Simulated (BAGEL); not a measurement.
# C2H4CuF (Cu(C2H4)F) at PBE0/6-31G(d) (density fitting with qzvpp-jkfit, spherical functions)

What is the energy change on altering one bond length of C2H4CuF (Cu(C2H4)F) at PBE0/6-31G* (density fitting with qzvpp-jkfit, spherical functions)? 

The results are computed with BAGEL 1.2.2.

25 further runs of the same task are left out: 6 that didn't finish, 19 set aside as unsound or not needed.

## 1. The molecule

The species is C2H4CuF (8 atoms), meant as a singlet with charge 0. As SMILES, `[F][Cu]1<-[CH2]=[CH2]->1`. Geometry: a GFN2-xTB relaxation, a rough one for these elements and not checked as a minimum. This is one conformer, not always the lowest.

Bond lengths: Cu1–C2 1.944 Å, Cu1–C3 1.986 Å, C2–C3 1.378 Å, Cu1–F8 1.700 Å, C2–H4 1.084 Å, C2–H5 1.084 Å, C3–H6 1.079 Å, C3–H7 1.079 Å. Some angles: Cu1–C2–C3 71.1°, C2–Cu1–C3 41.0°, C2–Cu1–F8 178.1°, C3–Cu1–F8 137.1°, Cu1–C3–C2 67.8°, Cu1–C2–H4 110.1°, Cu1–C2–H5 110.2°, C3–C2–H4 119.9°, C3–C2–H5 119.9°, Cu1–C3–H6 108.8°.

## 2. The energy at PBE0/6-31G(d) (density fitting with qzvpp-jkfit, spherical functions)

The input, input.json:

```json
{ "bagel" : [

{
  "title" : "molecule",
  "basis" : "6-31gs.json",
  "df_basis" : "qzvpp-jkfit",
  "angstrom" : true,
  "geometry" : [
    { "atom" : "Cu", "xyz" : [      -0.122660,       0.179040,      -1.258380 ] },
    { "atom" : "C", "xyz" : [      -0.403380,       0.584320,       0.622060 ] },
    { "atom" : "C", "xyz" : [       0.377500,      -0.546980,       0.521750 ] },
    { "atom" : "H", "xyz" : [       0.053710,       1.535520,       0.870870 ] },
    { "atom" : "H", "xyz" : [      -1.454860,       0.494010,       0.871040 ] },
    { "atom" : "H", "xyz" : [      -0.051990,      -1.531250,       0.629570 ] },
    { "atom" : "H", "xyz" : [       1.449420,      -0.494580,       0.631040 ] },
    { "atom" : "F", "xyz" : [       0.152260,      -0.220070,      -2.887960 ] }
  ]
},

{
  "title" : "ks",
  "xc_func" : "pbe0"
},

{
  "title" : "print",
  "file" : "orbitals.molden",
  "orbitals" : true
}

]}
```

The basis set 6-31G* is read from a file made from the Basis Set Exchange's data (not shown).

The run is started by

```bash
BAGEL_NUM_THREADS=1 BAGEL input.json > input.out
```

Standard output:

```text
* using 1 threads per process

  ===============================================================
  ===============================================================

  *** Geometry ***

  { "atom" : "Cu", "xyz" : [     -0.231794,      0.338337,     -2.377994 ] },
  { "atom" : "C", "xyz" : [     -0.762278,      1.104205,      1.175523 ] },
  { "atom" : "C", "xyz" : [      0.713372,     -1.033642,      0.985965 ] },
  { "atom" : "H", "xyz" : [      0.101497,      2.901712,      1.645706 ] },
  { "atom" : "H", "xyz" : [     -2.749287,      0.933544,      1.646027 ] },
  { "atom" : "H", "xyz" : [     -0.098247,     -2.893643,      1.189715 ] },
  { "atom" : "H", "xyz" : [      2.739007,     -0.934621,      1.192493 ] },
  { "atom" : "F", "xyz" : [      0.287730,     -0.415872,     -5.457453 ] },

  Number of auxiliary basis functions:      563

  Since a DF basis is specified, we compute 2- and 3-index integrals:
    o Being stored without compression. Storage requirement is 0.032 GB

  Number of basis functions:       84
  Number of electrons      :       54

    * METHOD: MOLECULE                             0.36

  *** Kohn-Sham DFT ***

    * Removing 15283 points whose weight is below 1.00e-10
    * Grid points: 103965

  === Nuclear Repulsion ===
   252.9673625810

       - DIIS with orbital gradients will be used.

  === KS iteration (pbe0 / 6-31gs.json) ===
      0      -1702.54800191          0.12020217           0.45
      1      -1616.54045092          0.21851018           0.49
      2      -1691.79595474          0.13477278           0.43
      3      -1773.73885739          0.13598563           0.43
      4      -1773.36045139          0.13428692           0.46
      5      -1776.97178916          0.12628056           0.44
      6      -1771.91057251          0.13796026           0.44
      7      -1775.40761142          0.15699267           0.44
      8      -1733.24410170          0.20230771           0.43
      9      -1806.59874531          0.13102140           0.43
[... 20 lines of this table left out ...]
     30      -1818.26463851          0.00000009           0.43
     31      -1818.26463851          0.00000004           0.42
     32      -1818.26463851          0.00000002           0.42
     33      -1818.26463851          0.00000001           0.42
    * SCF iteration converged.

    * Permanent dipole moment:
           (    0.187046,    -0.271428,    -1.630384) a.u.

    * METHOD: KS                                  15.34

    * METHOD: PRINT                                0.01

  ===============================================================
```

It took 16 s on 1 thread of Intel Xeon Platinum 8488C (Sapphire Rapids), shared host; peak memory 0.45 GiB.

## 3. The distorted shape at the same level

The input, calc.json:

```json
{ "bagel" : [

{
  "title" : "molecule",
  "basis" : "6-31gs.json",
  "df_basis" : "qzvpp-jkfit",
  "angstrom" : "true",
  "geometry" : [
    { "atom" : "Cu", "xyz" : [   -0.980245,    0.137118,   -1.345817 ] },
    { "atom" : "C", "xyz" : [   -1.260965,    0.542398,    0.534623 ] },
    { "atom" : "C", "xyz" : [   -0.480085,   -0.588902,    0.434313 ] },
    { "atom" : "H", "xyz" : [   -0.803875,    1.493598,    0.783433 ] },
    { "atom" : "H", "xyz" : [   -2.312445,    0.452088,    0.783603 ] },
    { "atom" : "H", "xyz" : [   -0.909575,   -1.573172,    0.542133 ] },
    { "atom" : "H", "xyz" : [    1.449420,   -0.494580,    0.631040 ] },
    { "atom" : "F", "xyz" : [   -0.705325,   -0.261992,   -2.975397 ] }
  ]
},
{
  "title" : "ks",
  "xc_func" : "pbe0"
},
{
  "title" : "print",
  "file" : "orbitals.molden",
  "orbitals" : "true"
}

]}
```

The basis set 6-31G* is read from a file made from the Basis Set Exchange's data (not shown).

The run is started by

```bash
BAGEL_NUM_THREADS=1 BAGEL calc.json > calc.out
```

Standard output:

```text
* using 1 threads per process

  ===============================================================
  ===============================================================

  *** Geometry ***

  { "atom" : "Cu", "xyz" : [     -1.852395,      0.259115,     -2.543226 ] },
  { "atom" : "C", "xyz" : [     -2.382879,      1.024984,      1.010291 ] },
  { "atom" : "C", "xyz" : [     -0.907229,     -1.112863,      0.820733 ] },
  { "atom" : "H", "xyz" : [     -1.519104,      2.822491,      1.480474 ] },
  { "atom" : "H", "xyz" : [     -4.369888,      0.854323,      1.480795 ] },
  { "atom" : "H", "xyz" : [     -1.718848,     -2.972864,      1.024483 ] },
  { "atom" : "H", "xyz" : [      2.739007,     -0.934621,      1.192493 ] },
  { "atom" : "F", "xyz" : [     -1.332871,     -0.495093,     -5.622685 ] },

  Number of auxiliary basis functions:      563

  Since a DF basis is specified, we compute 2- and 3-index integrals:
    o Being stored without compression. Storage requirement is 0.032 GB

  Number of basis functions:       84
  Number of electrons      :       54

    * METHOD: MOLECULE                             0.40

  *** Kohn-Sham DFT ***

    * Removing 14509 points whose weight is below 1.00e-10
    * Grid points: 104739

  === Nuclear Repulsion ===
   249.7586786745

       - DIIS with orbital gradients will be used.

  === KS iteration (pbe0 / 6-31gs.json) ===
      0      -1703.20466169          0.11935891           0.55
      1      -1618.41497229          0.21672073           0.66
      2      -1692.54415137          0.13274730           0.60
      3      -1773.58035523          0.13638322           0.58
      4      -1774.20928744          0.13048428           0.56
      5      -1777.13777476          0.12563176           0.51
      6      -1773.02804646          0.13504666           0.55
      7      -1778.13797012          0.12983835           0.56
      8      -1734.33985155          0.19873120           0.54
      9      -1805.07765070          0.13237902           0.61
[... 26 lines of this table left out ...]
     36      -1818.13401062          0.00000006           0.60
     37      -1818.13401062          0.00000002           0.48
     38      -1818.13401062          0.00000001           0.54
     39      -1818.13401062          0.00000001           0.54
    * SCF iteration converged.

    * Permanent dipole moment:
           (    0.468018,    -0.332724,    -1.569772) a.u.

    * METHOD: KS                                  22.93

    * METHOD: PRINT                                0.02

  ===============================================================
```

Run time: 24 s. Hardware: 1 thread of Intel Xeon Platinum 8488C (Sapphire Rapids), shared host; peak memory 0.45 GiB.

## 4. Summary of results

Level: PBE0/6-31G* (density fitting with qzvpp-jkfit, spherical functions).

| quantity | value |
| --- | --- |
| first shape: total energy | -1818.26464 Eh |
| first shape: dipole moment | 4.23 D |
| first shape: HOMO energy | -7.04 eV |
| first shape: LUMO energy | -1.42 eV |
| first shape: HOMO–LUMO gap | 5.62 eV |
| distorted shape: total energy | -1818.13401 Eh |
| distorted shape: dipole moment | 4.25 D |
| distorted shape: HOMO energy | -7.19 eV |
| distorted shape: LUMO energy | -2.42 eV |
| distorted shape: HOMO–LUMO gap | 4.77 eV |
| energy change with the C3–H7 bond stretched from 1.079 to 1.942 Å | 3.555 eV |

With the C3–H7 bond stretched from 1.079 to 1.942 Å the energy rises by 3.55 eV (82 kcal/mol). The first shape isn't relaxed at this level, so the change isn't measured from a minimum. A restricted reference can't describe the breaking bond well at this length.
